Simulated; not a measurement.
# GaBHCl (triplet): inputs that go wrong

2 inputs are run for GaBHCl (triplet) as typed; the log has to tell whether the result can be used and what must change.

Method: the settings change from run to run; program: unnamed code, Gaussian basis.

26 further runs of the same task are left out: 2 for a known fault of the program, 13 that didn't finish, 11 set aside as unsound or not needed. Runs told in other sessions of the task aren't counted.

## 1. The geometry

The geometry is a PBE0/def2-TZVP stationary point (not a proven minimum). No spin-orbit coupling is included. The filled d shell of Ga may be among the frozen orbitals whatever the setting's name suggests.

4 atoms, charge 0, spin multiplicity 3.

Atoms are counted from 1 here; the program's logs count them from 0.

Bond lengths: B1–Ga2 1.909 Å, B1–H4 1.183 Å, Ga2–Cl3 2.110 Å. Angles: Ga2–B1–H4 148.6°, B1–Ga2–Cl3 161.5°.

## 2. Attempt 1

File in.yaml:

```yaml
crystal:
  periodic: [false, false, false]
  atoms:
    - {symbol: B, position_ang: [0.000000, -0.342826, 2.296381]}
    - {symbol: Ga, position_ang: [0.000000, 0.098129, 0.439441]}
    - {symbol: Cl, position_ang: [0.000000, -0.089117, -1.661752]}
    - {symbol: H, position_ang: [0.000000, 0.023715, 3.421568]}
basis:
  gaussian: {orbitals: 6-31G}
magnetization: {spin_polarized: true, initial_magnetization: 3}
hamiltonian: {xc: hf}
output: {forces: true, orbitals: {seedname: orbitals}}
```

Launch:

```bash
dft run in.yaml --threads 1 --pin off --events-out ev --progress --plain --max-ram 2393MiB
```

The log of the run:

```text
Error: a molecule whose nuclei and cores have a total charge of 54 cannot have a net charge of 0 together with 3 unpaired electrons
```

Run time: 0.03 s. Hardware: 1 thread of Arm Neoverse V1, shared host.

Diagnosis: The run was refused. The number of unpaired electrons doesn't fit the electron count. To mend it, make charge and initial_magnetization agree.

## 3. Attempt 2

File in.yaml:

```yaml
crystal:
  periodic: [false, false, false]
  atoms:
    - {symbol: B, position_ang: [0.000000, -0.342826, 2.296381]}
    - {symbol: Ga, position_ang: [0.000000, 0.098129, 0.439441]}
    - {symbol: Cl, position_ang: [0.000000, -0.089117, -1.661752]}
    - {symbol: H, position_ang: [0.000000, 0.023715, 3.421568]}
basis:
  gaussian: {orbitals: cc-pVDZ}
magnetization: {spin_polarized: false, initial_magnetization: 2}
correlation: {method: sc_nevpt2, electrons: outside_noble_gas, active_space: {window: {electrons: 4, orbitals: 4}, places: [1, 2]}}
```

The command is unchanged.

The log of the run:

```text
Error: invalid value for `correlation.active_space`: name one of window, places and ras
```

Wall time 0.03 s (1 thread of Arm Neoverse V1, shared host).

**Diagnosis.** The run was refused. The active space is defined twice. To mend it, keep one definition.

## 4. How the runs ended

| attempt | level | ended | cause | time |
| --- | --- | --- | --- | --- |
| 1 | HF (UHF)/6-31G | refused | the number of unpaired electrons doesn't fit the electron count | 0.03 s |
| 2 | NEVPT2(4,4)/cc-pVDZ | refused | the active space is defined twice | 0.03 s |

2 refused.
